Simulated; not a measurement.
# SnPN3: from a guess to a relaxed structure, part 2 of 2

Aim: relax a trial structure of SnPN3 and see where it ends.

DFT PBE, scalar-relativistic, plane waves, PAW. Earlier steps stand in the parts before.

## 4. Relaxation on the finer mesh

The end of the coarse run is made exact in the group found at a tolerance of 0.06 Å and reduced to its primitive cell.

File input.yaml:

```yaml
crystal:
  lattice:
    - [4.1175640696, 0.0, 0.0]
    - [0.0, 4.1175640696, 0.0]
    - [0.0, 0.0, 4.1175640696]
  atoms:
    - { symbol: Sn, position: [0.0, 0.0, 0.0] }
    - { symbol: P, position: [0.5, 0.5, 0.5] }
    - { symbol: "N", position: [0.5, 0.0, 0.0] }
    - { symbol: "N", position: [0.0, 0.5, 0.0] }
    - { symbol: "N", position: [0.0, 0.0, 0.5] }
basis:
  ecutwfc: 420
kpoints:
  mp_grid: { grid: [10, 10, 10] }
hamiltonian:
  xc: pbe
scf:
  occupations: { method: gaussian, width: 0.1 }
output:
  forces: true
  stress: true
  eigenvalues: true
relax:
  adjacent_minimum: "off"
  f_tol: 0.01
  max_steps: 80
  cell: { stress_tol: 0.05 }
```

Launch:

```bash
dft run input.yaml --threads 1 --pin off --max-ram 2048MiB --backend cpu --events-out ev --progress --plain --runs-dir out
```

Output (excerpt; [...] marks lines left out):

```text
Warning: RAYON_NUM_THREADS=1 ignored (pool sized by the plan → 1); use --threads N
[...]
Pseudopotentials: kind: paw
Pseudopotential: Sn, paw, valence charge 14, recommended cutoff 420 eV (normal), Sn.paw
Pseudopotential: P, paw, valence charge 5, recommended cutoff 420 eV (normal), P.paw
Pseudopotential: N, paw, valence charge 5, recommended cutoff 420 eV (normal), N.paw
Functional definition: PBE
[...]
Crystal: 5 atoms, lattice volume = 69.811 Å³
Basis set: ecut = 420 eV, 1357 PW (Γ), exchange–correlation on 60×60×60 points (8 copies of the dense FFT grid, shifted against one another)
Bands: 22, of which v1, the nominal top of the filled ones, is band 17 counted from 1 (16 counted from 0)
Symmetry: 48 space group operations
Space group: Pm-3m (ITA 221), of the structure as read, at distance tolerance 4.1e-5 Å
k-points: 56 of 1000
[...]
       -0.000000      -0.007732       0.000000
        0.000000       0.000000      -0.007732
  P = ⅓ Tr σ = -0.0077 GPa (-0.077 kbar)
--- Band table (eV; the first three rows and the last of 56) ---
[... band rows left out ...]
[...]
--- Relaxed structure (2 steps of the walk, 2 accepted, 1 SCFs on fresh bases) ---
  F+E_penalty+E_count = -7921.15046949 eV   max|allowed force component| = 1.265e-30 eV/Å   (the final SCF, on the basis selected at the relaxed cell)
  cell:  # Å, volume = 69.6306 Å³
    - [4.1140220321304275, -1.6049416203226964e-34, -6.419766481290786e-35]
    - [-1.6049416203226964e-34, 4.1140220321304275, 0.0]
    - [-9.62964972193618e-35, 0.0, 4.1140220321304275]
  atoms:
    - { symbol: Sn, position: [3.936771861046947e-35, 7.405808451474455e-36, -3.89779392182866e-36] }
    - { symbol: P, position: [0.5, 0.5, 0.5] }
    - { symbol: N, position: [0.5, 1.9099190216960435e-35, 7.795587843657322e-36] }
    - { symbol: N, position: [-4.6383747669761065e-35, 0.5, -2.5737787947340145e-85] }
    - { symbol: N, position: [-1.5201396295131773e-35, -4.2875733140115274e-36, 0.5] }
```

Wall time 15 s (1 thread of Arm Neoverse V2, shared host); peak memory 0.38 GiB.

Step by step:

```csv
step,energy from step 1 (eV/cell),largest force component (eV/Å),pressure (GPa),volume (Å³)
1,0.0000,0.0000,-0.32,69.81
2,-0.0007,0.0000,0.00,69.63
3,-0.0002,0.0000,-0.01,69.63
```

Step 1 is the start. Step 3 repeats the geometry before it on a plane-wave basis chosen anew for that cell, so its energy need not be comparable with the rows above.

|  | before | after | change |
| --- | --- | --- | --- |
| a (Å) | 4.118 | 4.114 | -0.1 % |
| b (Å) | 4.118 | 4.114 | -0.1 % |
| c (Å) | 4.118 | 4.114 | -0.1 % |
| volume (Å³/atom) | 13.96 | 13.93 | -0.3 % |
| shortest distance (Å) | 2.059 | 2.057 | -0.1 % |
| space group (0.01 Å) | Pm-3m | Pm-3m | same |

The run keeps the 48 symmetry operations of the start, so it could not have lowered the symmetry.

## 5. The same system, input altered

File input.yaml:

```yaml
crystal:
  lattice:
    - [4.1140220321, 0.0, 0.0]
    - [0.0, 4.1140220321, 0.0]
    - [0.0, 0.0, 4.1140220321]
  atoms:
    - { symbol: Sn, position: [0.0, 0.0, 0.0] }
    - { symbol: P, position: [0.5, 0.5, 0.5] }
    - { symbol: "N", position: [0.5, 0.0, 0.0] }
    - { symbol: "N", position: [0.0, 0.5, 0.0] }
    - { symbol: "N", position: [0.0, 0.0, 0.5] }
basis:
  ecutwfc: 420
kpoints:
  mp_grid: { grid: [1, 1, 1] }
hamiltonian:
  xc: pbe
scf:
  occupations: { method: gaussian, width: 0.1 }
  max_iter: 75
output:
  forces: true
  eigenvalues: true
  stress: true
```

Launch:

```bash
dft run input.yaml --threads 1 --pin off --max-ram 2048MiB --backend cpu --events-out ev --progress --plain --runs-dir out
```

Output (excerpt; [...] marks lines left out):

```text
Warning: RAYON_NUM_THREADS=1 ignored (pool sized by the plan → 1); use --threads N
[...]
Pseudopotentials: kind: paw
Pseudopotential: Sn, paw, valence charge 14, recommended cutoff 420 eV (normal), Sn.paw
Pseudopotential: P, paw, valence charge 5, recommended cutoff 420 eV (normal), P.paw
Pseudopotential: N, paw, valence charge 5, recommended cutoff 420 eV (normal), N.paw
Functional definition: PBE
[...]
Crystal: 5 atoms, lattice volume = 69.631 Å³
Basis set: ecut = 420 eV, 1357 PW (Γ), exchange–correlation on 60×60×60 points (8 copies of the dense FFT grid, shifted against one another)
Bands: 22, of which v1, the nominal top of the filled ones, is band 17 counted from 1 (16 counted from 0)
Symmetry: 48 space group operations
Space group: Pm-3m (ITA 221), of the structure as read, at distance tolerance 4.1e-5 Å
k-points: 1
[...]
SCF iter   1: F=—  HF=-7919.079159 eV  |F-HF|=—  |Δ(HF+E_count)|=         —  Δρ=3.21e-2  dr2=4.30e-1  ethr=1.77e-3  ⟨swp⟩=6.0  Hψ=106  notcnv=0
[...]
SCF iter   7: F=-7919.015395 eV  HF=-7919.015395 eV  |F-HF|=1.90e-8  |Δ(HF+E_count)|=   6.40e-7  Δρ=5.43e-6  dr2=1.57e-8  ethr=2.94e-10  ⟨swp⟩=10.0  Hψ=126  notcnv=0
[...]
SCF converged after 7 iterations
Free energy (F): -7919.015395 eV
[...]
E sigma→0 (E₀):  -7918.938264 eV
Entropy (-TS):   -0.154262 eV (-30.852 meV/atom)
Fermi energy:    7.264848 eV
[...]
--- Forces (eV/Å), atoms counted from 1 ---
  atom   1  Sn     0.00000000     0.00000000     0.00000000
  atom   2  P      0.00000000     0.00000000     0.00000000
  atom   3  N      0.00000000     0.00000000     0.00000000
  atom   4  N      0.00000000     0.00000000     0.00000000
  atom   5  N      0.00000000     0.00000000     0.00000000
[...]
--- Stress (GPa, compression-positive) ---
       -4.459472      -0.000000       0.000000
        0.000000      -4.459472       0.000000
        0.000000       0.000000      -4.459472
  P = ⅓ Tr σ = -4.4595 GPa (-44.595 kbar)
--- Band table (eV) ---
[... band rows left out ...]
```

It took 0.52 s on 1 thread of Arm Neoverse V2, shared host; peak memory 0.27 GiB.

## 6. A look at that input

The run converged and reported no error. Convergence says nothing about whether the input makes sense.

In the input, kpoints.mp_grid.grid is [1, 1, 1]. Band dispersion is ignored when only one k-point is used.

The way back: set kpoints.mp_grid.grid to [10, 10, 10].

| run | ending | energy change | pressure (GPa) | gap (eV) | force (eV/Å) | cycles | time |
| --- | --- | --- | --- | --- | --- | --- | --- |
| step 4 | converged | 0 | 0.0 | 0.00 | 0.00 | - | 15 s |
| altered | converged | +427.0 meV/atom | -4.5 | 0.00 | 0.00 | 7 | 0.52 s |

Changing the k-point mesh moves the energy by +427.0 meV/atom, and the pressure goes from 0.0 to -4.5 GPa. The energy is not variational in the mesh, so the sign tells nothing.

## 7. Outcome

This closing draws on all 2 parts. Changes of volume or cell count from the first structure of part 1.

| quantity | value |
| --- | --- |
| symmetry at the end (tolerance 0.05 Å) | space group Pm-3m (No. 221) |
| conventional cell | a = 4.114 Å, b = 4.114 Å, c = 4.114 Å, α = 90.00°, β = 90.00°, γ = 90.00° |
| volume | 13.93 Å³/atom |
| energy over the elements (uncorrected; H, N, O, F and Cl as molecules), grey Sn, black P | +2.16 eV/atom |
| gap on the mesh | none (metal) |

**Reading.** The space group Pm-3m (No. 221) is kept, and the volume per atom grows by 3.2 % from the first guess. The formation energy is positive, so the separate elements lie lower. No finished test with a distortion of lower symmetry is shown, so the end may be a saddle point.
